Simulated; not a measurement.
**UHSE06/def2-TZVP run of GeH3O (SMILES [O][GeH3])**

What is the vertical doublet–quartet gap of GeH3O at UHSE06/def2-TZVP? 

Program for the calculation: unnamed code.

53 further runs of the same task are left out: 1 that didn't finish, 52 set aside as unsound or not needed. Runs told in other sessions of the task aren't counted.

### Step 1. The system as given

GeH3O: 5 atoms, total charge 0, spin state doublet. As SMILES, `[O][GeH3]`. The coordinates come from a PBE0-D4/def2-TZVP relaxation.

Bond lengths: O1–Ge2 1.795 Å, Ge2–H3 1.536 Å, Ge2–H4 1.536 Å, Ge2–H5 1.537 Å. Angles: O1–Ge2–H3 109.7°, O1–Ge2–H4 109.7°, O1–Ge2–H5 102.4°, H3–Ge2–H4 111.5°, H3–Ge2–H5 111.6°, H4–Ge2–H5 111.6°.

### Step 2. A single-point energy at UHSE06/def2-TZVP

The input, molecule.yaml:

```yaml
crystal:
  periodic: [false, false, false]
  atoms:
    - symbol: O
      position_ang: [-1.443900, 0.418600, 0.777300]
    - symbol: Ge
      position_ang: [0.072300, -0.056300, -0.056900]
    - symbol: H
      position_ang: [-0.162200, -0.091200, -1.574700]
    - symbol: H
      position_ang: [0.548000, -1.418100, 0.471500]
    - symbol: H
      position_ang: [1.035700, 1.073400, 0.341400]
basis:
  gaussian:
    orbitals: def2-TZVP
magnetization:
  spin_polarized: true
  initial_magnetization: 1
hamiltonian:
  xc: hse06
accuracy: high
output: {orbitals: {seedname: orbitals}}
```

On the command line:

```bash
dft run molecule.yaml --threads 1 --pin off --max-ram 3480MiB --events-out events.jsonl --progress --plain --runs-dir runs
```

Standard output:

```text
Warning: RAYON_NUM_THREADS=1 ignored (pool sized by the plan → 1); use --threads N
Functional definition: HSE06
  name "HSE06"
  parameter a = 0.25
  parameter omega = 0.11/bohr
  exchange = pbe_x - a*pbe_x_sr(omega) + a*exact_x_sr(omega)
  correlation = pbe_c
1610 factors; integrals over basis functions are off by at most 4.7e-9 eV
81 factors; integrals over basis functions are off by at most 1.1e-9 eV
mean field evaluation 1: about -58597.0372 eV, gradient 3.9e1 eV
mean field evaluation 2: about -58540.5451 eV, gradient 1.1e2 eV
mean field evaluation 4: about -58603.2166 eV, gradient 5.3e0 eV
mean field evaluation 8: about -58603.3897 eV, gradient 5.0e-1 eV
mean field evaluation 16: about -58603.3912 eV, gradient 1.9e-3 eV
mean field evaluation 32: about -58603.3912 eV, gradient 1.8e-5 eV
mean field -58603.39118750 eV, -2153.6349033354 hartree, gradient 8.0e-8 eV, S^2 0.754235; 2 other end points of the search recorded, 0 dependent functions left out
reference -58603.39119060 eV, -2153.6349034492 hartree; 22, 21 occupied and 75, 76 virtual orbitals, 1610 factors
Total energy: -58603.39119060 eV, -2153.6349034492 hartree
```

It took 26 s on 1 thread of Arm Neoverse V1, shared host; peak memory 0.39 GiB.

### Step 3. The quartet at the same level

The input, input.yaml:

```yaml
basis:
  gaussian:
    orbitals: def2-TZVP
crystal:
  periodic: [false, false, false]
  atoms:
    - symbol: O
      position_ang: [-1.443900, 0.418600, 0.777300]
    - symbol: Ge
      position_ang: [0.072300, -0.056300, -0.056900]
    - symbol: H
      position_ang: [-0.162200, -0.091200, -1.574700]
    - symbol: H
      position_ang: [0.548000, -1.418100, 0.471500]
    - symbol: H
      position_ang: [1.035700, 1.073400, 0.341400]
magnetization:
  spin_polarized: true
  initial_magnetization: 3
hamiltonian:
  xc: {name: HSE06}
accuracy: high
output: {orbitals: {seedname: orbitals}}
```

On the command line:

```bash
dft run input.yaml --threads 1 --pin off --max-ram 3480MiB --events-out events.jsonl --progress --plain --runs-dir runs
```

Standard output, shortened:

```text
Warning: RAYON_NUM_THREADS=1 ignored (pool sized by the plan → 1); use --threads N
[... 6 set-up lines as earlier in the session ...]
1610 factors; integrals over basis functions are off by at most 4.7e-9 eV
81 factors; integrals over basis functions are off by at most 1.1e-9 eV
mean field evaluation 1: about -58595.6948 eV, gradient 1.9e1 eV
mean field evaluation 2: about -58590.6780 eV, gradient 3.8e1 eV
mean field evaluation 4: about -58596.8627 eV, gradient 6.2e0 eV
mean field evaluation 8: about -58597.1361 eV, gradient 8.8e-1 eV
mean field evaluation 16: about -58597.1399 eV, gradient 1.3e-3 eV
mean field evaluation 32: about -58597.1399 eV, gradient 3.7e-7 eV
mean field -58597.13994932 eV, -2153.4051745697 hartree, gradient 1.6e-8 eV, S^2 3.761473; 4 other end points of the search recorded, 0 dependent functions left out
reference -58597.13995251 eV, -2153.4051746868 hartree; 23, 20 occupied and 74, 77 virtual orbitals, 1610 factors
Total energy: -58597.13995251 eV, -2153.4051746868 hartree
```

It took 17 s on 1 thread of Arm Neoverse V1, shared host; peak memory 0.37 GiB.

### Step 4. What came out

At UHSE06/def2-TZVP:

| quantity | value |
| --- | --- |
| doublet: total energy | -2153.63490 Eh |
| doublet: HOMO energy (highest over α and β) | -7.96 eV |
| doublet: LUMO energy (lowest over α and β) | -4.49 eV |
| doublet: ⟨S²⟩ | 0.754 |
| quartet: total energy | -2153.40517 Eh |
| quartet: HOMO energy (highest over α and β) | -2.05 eV |
| quartet: ⟨S²⟩ | 3.761 |
| vertical energy of the quartet above the doublet | 6.251 eV |

**Reading.** At this shape the quartet lies 6.25 eV (144 kcal/mol) above the doublet.
